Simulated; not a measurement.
**Ti3Hg: one candidate structure**

Aim: relax Ti3Hg from this start, YCd3 type (Cmcm, No. 63), and see where it ends.

Computed with an electronic-structure code (DFT PBE, scalar-relativistic, plane waves, PAW, unless a step's input says otherwise).

## Step 1: Starting point

Symmetry: Cmcm, No. 63, orthorhombic system. The conventional cell has a = 6.387 Å, b = 9.850 Å, c = 4.386 Å, α = 90.00°, β = 90.00°, γ = 90.00°. Ti (site symmetry m2m) is surrounded by 8 Ti at 2.70 to 2.99 Å and 2 Hg at 2.90 Å. Ti (site symmetry m) is surrounded by 7 Ti at 2.70 to 2.99 Å and 4 Hg at 2.88 to 3.01 Å. Around Hg (site symmetry m2m) lie 12 Ti at 2.88 to 3.22 Å.

Structure file:

```xyz
8
Lattice="3.1933 -4.9250 0.0000 3.1933 4.9250 0.0000 0.0000 0.0000 4.3856" Properties=species:S:1:pos:R:3 pbc="T T T"
Ti    3.1933    3.2003    1.0964
Ti    3.1933   -3.2003    3.2892
Ti    1.3597    0.9358    1.0964
Ti    5.0269   -0.9358    3.2892
Ti    1.3597   -0.9358    3.2892
Ti    5.0269    0.9358    1.0964
Hg    3.1933   -1.3012    1.0964
Hg    3.1933    1.3012    3.2892
```

## Step 2: Probe: one point at the start

The input, input.yaml:

```yaml
crystal:
  lattice:
    - [3.1932893558, -4.9250277628, 0.0]
    - [3.1932893558, 4.9250277628, 0.0]
    - [0.0, 0.0, 4.3855595156]
  atoms:
    - { symbol: Ti, position: [0.1751, 0.8249, 0.25] }
    - { symbol: Ti, position: [0.8249, 0.1751, 0.75] }
    - { symbol: Ti, position: [0.1179, 0.3079, 0.25] }
    - { symbol: Ti, position: [0.8821, 0.6921, 0.75] }
    - { symbol: Ti, position: [0.3079, 0.1179, 0.75] }
    - { symbol: Ti, position: [0.6921, 0.8821, 0.25] }
    - { symbol: Hg, position: [0.6321, 0.3679, 0.25] }
    - { symbol: Hg, position: [0.3679, 0.6321, 0.75] }
basis:
  ecutwfc: 420
kpoints:
  mp_grid: { grid: [4, 4, 4] }
hamiltonian:
  xc: pbe
scf:
  occupations: { method: gaussian, width: 0.1 }
  lower_state_search: "off"
output:
  forces: true
  stress: true
  eigenvalues: true
```

On the command line:

```bash
> dft run input.yaml --threads 1 --pin off --max-ram 2560MiB --backend cpu --events-out ev --progress --plain --runs-dir out
```

The log of the run, cut to the lines that bear on the results:

```text
Warning: RAYON_NUM_THREADS=1 ignored (pool sized by the plan → 1); use --threads N
[...]
Pseudopotentials: kind: paw
Pseudopotential: Ti, paw, valence charge 12, recommended cutoff 420 eV (normal), Ti.paw
Pseudopotential: Hg, paw, valence charge 20, recommended cutoff 420 eV (normal), Hg.paw
Functional definition: PBE
[...]
Crystal: 8 atoms, lattice volume = 137.944 Å³
Basis set: ecut = 420 eV, 2689 PW (Γ), exchange–correlation on 80×80×60 points (8 copies of the dense FFT grid, shifted against one another)
Bands: 68, of which v1, the nominal top of the filled ones, is band 56 counted from 1 (55 counted from 0)
Symmetry: 8 space group operations
Space group: Cmcm (ITA 63), of the structure as read, at distance tolerance 5.2e-5 Å
[...]
Entropy (-TS):   -0.079066 eV (-9.883 meV/atom)
Fermi energy:    15.536218 eV
[...]
--- Forces (eV/Å), atoms counted from 1 ---
  atom   1  Ti     0.00000000     0.19481250     0.00000000
  atom   2  Ti     0.00000000    -0.19481250     0.00000000
  atom   3  Ti     0.31386271     0.04552762     0.00000000
  atom   4  Ti    -0.31386271    -0.04552762     0.00000000
  atom   5  Ti     0.31386271    -0.04552762     0.00000000
  atom   6  Ti    -0.31386271     0.04552762     0.00000000
  atom   7  Hg     0.00000000    -0.54801218     0.00000000
  atom   8  Hg     0.00000000     0.54801218     0.00000000
[...]
--- Stress (GPa, compression-positive) ---
        1.110506       0.000000       0.000000
        0.000000       5.018296       0.000000
        0.000000       0.000000      11.549547
  P = ⅓ Tr σ = 5.8928 GPa (58.928 kbar)
--- Band table (eV; the first three rows and the last of 21) ---
[...]
```

Wall time 12 s (1 thread of Arm Neoverse V1, shared host); peak memory 0.47 GiB.

Read-out: pressure 5.9 GPa, largest force 0.55 eV/Å, gap on this mesh none (metal). Stress or forces are large, so a loose relaxation on a coarse mesh comes first.

(Continued in part 2 of 3.)
